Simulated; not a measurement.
# C3H12BP: the cost of one run

Program: an electronic-structure code, Gaussian basis. Level of theory: the settings change from run to run. These are calculated values, not measurements.

## 1. The molecule

The geometry comes from an earlier relaxation with PBE0-D4 in a triple-zeta def2 set; it is a stationary point, not always the lowest conformer.

SMILES `[BH3-][P+](C)(C)C`, 17 atoms, charge 0, spin multiplicity 1.

Atoms are counted from 1 here; the program's logs count them from 0.

Bond lengths: B1–P2 1.894 Å, B1–H6 1.214 Å, B1–H7 1.214 Å, B1–H8 1.214 Å, P2–C3 1.811 Å, P2–C4 1.811 Å, P2–C5 1.811 Å, C3–H9 1.092 Å, C3–H10 1.091 Å, C3–H11 1.091 Å, C4–H12 1.092 Å, C4–H13 1.091 Å, C4–H14 1.091 Å, C5–H15 1.091 Å, C5–H16 1.092 Å, C5–H17 1.091 Å. Angles: P2–B1–H6 105.2°, P2–B1–H7 105.2°, P2–B1–H8 105.3°, H6–B1–H7 113.4°, H6–B1–H8 113.4°, H7–B1–H8 113.4°, B1–P2–C3 113.9°, B1–P2–C4 114.0°, B1–P2–C5 113.9°, C3–P2–C4 104.6°, C3–P2–C5 104.6°, C4–P2–C5 104.6°, P2–C3–H9 111.9°, P2–C3–H10 108.8°, P2–C3–H11 108.8°, H9–C3–H10 109.5°, H9–C3–H11 109.5°, H10–C3–H11 108.1° and more.

## 2. r2SCANh/6-31++G**

Options: a point charge of 2.00 e beside it.

File in.yaml:

```yaml
crystal:
  periodic: [false, false, false]
  atoms:
    - {symbol: B, position_ang: [-0.578343, 0.850330, -1.693457]}
    - {symbol: P, position_ang: [-0.025656, 0.037377, -0.075088]}
    - {symbol: C, position_ang: [1.674051, 0.438163, 0.405486]}
    - {symbol: C, position_ang: [-0.078211, -1.772869, -0.105172]}
    - {symbol: C, position_ang: [-1.028811, 0.500756, 1.360022]}
    - {symbol: H, position_ang: [-0.484583, 2.044630, -1.497801]}
    - {symbol: H, position_ang: [0.191820, 0.438985, -2.536629]}
    - {symbol: H, position_ang: [-1.721350, 0.478882, -1.863302]}
    - {symbol: H, position_ang: [1.957425, -0.044001, 1.342979]}
    - {symbol: H, position_ang: [1.764786, 1.520444, 0.510420]}
    - {symbol: H, position_ang: [2.349969, 0.116534, -0.388416]}
    - {symbol: H, position_ang: [0.248649, -2.206208, 0.841963]}
    - {symbol: H, position_ang: [0.564752, -2.130900, -0.910771]}
    - {symbol: H, position_ang: [-1.099409, -2.092411, -0.318791]}
    - {symbol: H, position_ang: [-0.986359, 1.583907, 1.484767]}
    - {symbol: H, position_ang: [-0.682386, 0.014726, 2.274046]}
    - {symbol: H, position_ang: [-2.066353, 0.221676, 1.169754]}
basis:
  gaussian: {orbitals: "6-31++G**", point_charges: [{charge: 2.00, position_ang: [5.033, 0.410, -0.666]}]}
hamiltonian: {xc: {name: r2SCANh}}
output: {forces: true}
```

Started as:

```
dft run in.yaml --threads 2 --pin off --events-out ev --progress --plain --max-ram 32768MiB --backend cpu
```

What time and memory should one allow on 2 threads of AMD EPYC 7R13, shared host?

About 40 s, with a peak of 0.55 GiB.
